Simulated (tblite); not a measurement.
# C5O5Re (Re(CO)5) at GFN2-xTB (GBSA water, solution state reference)

Aim: the energy change on altering one bond length of C5O5Re (Re(CO)5) at GFN2-xTB (GBSA water, solution state reference), from 2 runs. Input form: a Python script.

Program for the calculation: tblite 0.8.0.

6 further runs of the same task are left out: 2 that didn't finish, 4 set aside as unsound or not needed.

## 1. The system as given

The species is C5O5Re (11 atoms), meant as a doublet with charge 0. SMILES: `[O+]#[C-]->[Re](<-[C-]#[O+])(<-[C-]#[O+])(<-[C-]#[O+])<-[C-]#[O+]`. Geometry: a GFN2-xTB relaxation, a rough one for these elements and not checked as a minimum.

Bond lengths: Re1–C2 2.007 Å, C2–O3 1.143 Å, Re1–C4 1.980 Å, C4–O5 1.140 Å, Re1–C6 1.980 Å, C6–O7 1.140 Å, Re1–C8 1.980 Å, C8–O9 1.140 Å, Re1–C10 1.979 Å, C10–O11 1.140 Å. Some angles: Re1–C2–O3 179.9°, C2–Re1–C4 100.5°, C2–Re1–C6 100.5°, C2–Re1–C8 100.6°, C2–Re1–C10 100.4°, C4–Re1–C6 88.0°, C4–Re1–C8 159.0°, C4–Re1–C10 88.2°, C6–Re1–C8 88.1°, C6–Re1–C10 159.1°.

## 2. The energy at GFN2-xTB (GBSA water, solution state reference)

Input file calc.py:

```python
import json
import numpy as np
from tblite.interface import Calculator

symbols = ["Re", "C", "O", "C", "O", "C", "O", "C", "O", "C", "O"]
numbers = np.array([75, 6, 8, 6, 8, 6, 8, 6, 8, 6, 8])
positions = np.array([
    [0.000030, -0.000160, -0.101810],
    [-0.006630, -0.009920, 1.905090],
    [-0.009530, -0.015940, 3.047920],
    [1.947840, 0.008510, -0.455160],
    [3.051860, 0.017220, -0.739160],
    [-0.003620, 1.947700, -0.454730],
    [-0.004750, 3.051690, -0.738440],
    [-1.944990, -0.002980, -0.471080],
    [-3.046360, -0.003220, -0.764970],
    [0.006380, -1.945390, -0.468330],
    [0.009770, -3.047510, -0.759330],
]) / 0.529177210903

calculator = Calculator("GFN2-xTB", numbers, positions, charge=0, uhf=1)
calculator.set("max-iter", 50)
calculator.add("gbsa-solvation", "water", "reference")
res = calculator.singlepoint()

print(f"Energy: {res.get('energy') * 627.5095:.8f} kcal/mol")
eps = np.atleast_2d(res.get("orbital-energies")) * 27.211386
occ = np.atleast_2d(res.get("orbital-occupations"))
filled = occ.sum(axis=0) if eps.shape[0] == 1 else occ[0]
homo = np.nonzero(filled > 0.5)[0].max()
print(f"HOMO {eps[0, homo]:.4f} eV")
if homo + 1 < eps.shape[1]:
    print(f"LUMO {eps[0, homo + 1]:.4f} eV, gap {eps[0, homo + 1] - eps[0, homo]:.4f} eV")
mu = res.get("dipole") * 2.541746
print(f"dipole: {np.linalg.norm(mu):.4f} D, components " + " ".join(f"{c:.4f}" for c in mu))
q = res.get("charges")
print("Charges:", " ".join(f"{s}{i + 1}={c:+.4f}" for i, (s, c) in enumerate(zip(symbols, q))))
out = {k: np.asarray(res.get(k)).tolist() for k in ("energy", "gradient", "charges", "dipole", "orbital-energies", "orbital-occupations")}
out.update(symbols=symbols, positions=(positions * 0.529177210903).tolist())
json.dump(out, open("results.json", "w"))
```

Started as:

```bash
$ python calc.py
```

The program printed:

```text
------------------------------------------------------------
  cycle        total energy    energy error   density error
------------------------------------------------------------
      1     -33.64180503811  -3.4036106E+01   4.2256532E-01
      2     -34.08078994333  -4.3898491E-01   2.0181315E-01
      3     -34.22497266999  -1.4418273E-01   1.3036053E-01
      4     -34.24038254550  -1.5409876E-02   6.6353700E-02
      5     -34.25265593598  -1.2273390E-02   1.9381639E-02
      6     -34.25357249073  -9.1655476E-04   1.0469615E-02
      7     -34.25339372107   1.7876966E-04   7.8821102E-03
      8     -34.25380123890  -4.0751783E-04   2.8013797E-03
      9     -34.25384789108  -4.6652178E-05   9.6737368E-04
     10     -34.25385230999  -4.4189082E-06   5.3844648E-04
     11     -34.25385387085  -1.5608627E-06   1.5679386E-04
     12     -34.25385390967  -3.8825540E-08   1.3477786E-04
     13     -34.25385400400  -9.4327262E-08   6.3829670E-05
     14     -34.25385402777  -2.3768038E-08   1.6736280E-05
------------------------------------------------------------

 total:                                   0.008 sec
Energy: -21494.61881404 kcal/mol
HOMO -10.2952 eV
LUMO -8.2847 eV, gap 2.0105 eV
dipole: 1.2705 D, components 0.0014 0.0041 -1.2705
Charges: Re1=-0.8204 C2=+0.3064 O3=-0.1002 C4=+0.2823 O5=-0.1289 C6=+0.2823 O7=-0.1288 C8=+0.2824 O9=-0.1288 C10=+0.2824 O11=-0.1287
```

Wall time 0.1 s (1 thread of Intel Xeon 6975P-C (Granite Rapids), shared host).

## 3. The distorted shape at the same level

Input file run.py:

```python
# GFN2-xTB single point
import json
import numpy as np
from tblite.interface import Calculator
from tblite.interface import symbols_to_numbers

geometry = """
Re     0.000030    -0.000160    -0.101810
C     -0.006630    -0.009920     1.905090
O     -0.009530    -0.015940     3.047920
C      1.947840     0.008510    -0.455160
O      2.941461     0.016349    -0.710761
C     -0.003620     1.947700    -0.454730
O     -0.004750     3.051690    -0.738440
C     -1.944990    -0.002980    -0.471080
O     -3.046360    -0.003220    -0.764970
C      0.006380    -1.945390    -0.468330
O      0.009770    -3.047510    -0.759330
"""
lines = [l.split() for l in geometry.strip().splitlines()]
symbols = [l[0] for l in lines]
numbers = np.array(symbols_to_numbers(symbols))
positions = np.array([l[1:4] for l in lines], float) / 0.5291772

calc = Calculator("GFN2-xTB", numbers, positions, charge=0, uhf=1)
calc.set("max-iter", 50)
calc.add("gbsa-solvation", "water", "reference")
sp = calc.singlepoint()

print(f"total energy: {sp.get('energy') * 627.5095:.8f} kcal/mol")
eps = np.atleast_2d(sp.get("orbital-energies")) * 27.211386
occ = np.atleast_2d(sp.get("orbital-occupations"))
filled = occ.sum(axis=0) if eps.shape[0] == 1 else occ[0]
homo = np.nonzero(filled > 0.5)[0].max()
print("  MO   occupation   energy/eV")
for i in range(max(0, homo - 4), min(eps.shape[1], homo + 5)):
    print(f"{i + 1:4d} {filled[i]:10.4f} {eps[0, i]:12.4f}")
mu = sp.get("dipole") * 2.541746
print(f"|mu|: {np.linalg.norm(mu):.4f} D, components " + " ".join(f"{c:.4f}" for c in mu))
q = sp.get("charges")
print("Charges:", " ".join(f"{s}{i + 1}={c:+.4f}" for i, (s, c) in enumerate(zip(symbols, q))))
out = {k: np.asarray(sp.get(k)).tolist() for k in ("energy", "gradient", "charges", "dipole", "orbital-energies", "orbital-occupations")}
out.update(symbols=symbols, positions=(positions * 0.529177210903).tolist())
json.dump(out, open("results.json", "w"))
```

Started as:

```bash
$ python run.py
```

The program printed:

```text
------------------------------------------------------------
  cycle        total energy    energy error   density error
------------------------------------------------------------
      1     -33.64536123719  -3.4126023E+01   4.1664475E-01
      2     -34.03093805761  -3.8557682E-01   2.0366019E-01
      3     -34.17607088891  -1.4513283E-01   1.3888310E-01
      4     -34.21227880900  -3.6207920E-02   7.0654422E-02
      5     -34.21845924763  -6.1804386E-03   2.1231556E-02
      6     -34.22004696844  -1.5877208E-03   1.1210528E-02
      7     -34.22021894209  -1.7197364E-04   8.7678091E-03
      8     -34.22036124801  -1.4230592E-04   3.2392138E-03
      9     -34.22038681188  -2.5563868E-05   1.0960027E-03
     10     -34.22039159272  -4.7808399E-06   5.8055005E-04
     11     -34.22039276208  -1.1693620E-06   3.4067087E-04
     12     -34.22039338733  -6.2524500E-07   1.9325365E-04
     13     -34.22039347474  -8.7412097E-08   1.2196181E-04
     14     -34.22039353193  -5.7190029E-08   6.3259804E-05
     15     -34.22039354466  -1.2731213E-08   1.7059652E-05
------------------------------------------------------------

 total:                                   0.009 sec
total energy: -21473.62204301 kcal/mol
  MO   occupation   energy/eV
  25     2.0000     -13.3035
  26     2.0000     -10.8861
  27     2.0000     -10.8716
  28     2.0000     -10.8150
  29     1.0000     -10.0318
  30     0.0000      -8.0804
  31     0.0000      -7.9228
  32     0.0000      -7.7562
  33     0.0000      -7.6229
|mu|: 2.8065 D, components 2.2176 0.0156 -1.7200
Charges: Re1=-0.8652 C2=+0.3004 O3=-0.1172 C4=+0.3046 O5=-0.0197 C6=+0.2755 O7=-0.1463 C8=+0.2828 O9=-0.1443 C10=+0.2757 O11=-0.1461
```

Wall time 0.12 s (1 thread of Intel Xeon 6975P-C (Granite Rapids), shared host).

## 4. Summary of results

Level: GFN2-xTB (GBSA water, solution state reference).

| quantity | value |
| --- | --- |
| first shape: total energy | -34.25385 Eh |
| first shape: dipole moment | 1.27 D |
| first shape: HOMO energy (as the program lists it) | -10.30 eV |
| first shape: LUMO energy (as the program lists it) | -8.28 eV |
| first shape: largest force on an atom | 0.161 eV/Å |
| distorted shape: total energy | -34.22039 Eh |
| distorted shape: dipole moment | 2.81 D |
| distorted shape: HOMO energy (as the program lists it) | -10.03 eV |
| distorted shape: LUMO energy (as the program lists it) | -8.08 eV |
| distorted shape: largest force on an atom | 18.309 eV/Å |
| energy change with the C4–O5 bond shortened from 1.140 to 1.026 Å | 0.911 eV |

**Reading.** With the C4–O5 bond shortened from 1.140 to 1.026 Å the energy rises by 0.91 eV (21.0 kcal/mol). The first shape isn't relaxed at this level, so the change isn't measured from a minimum.
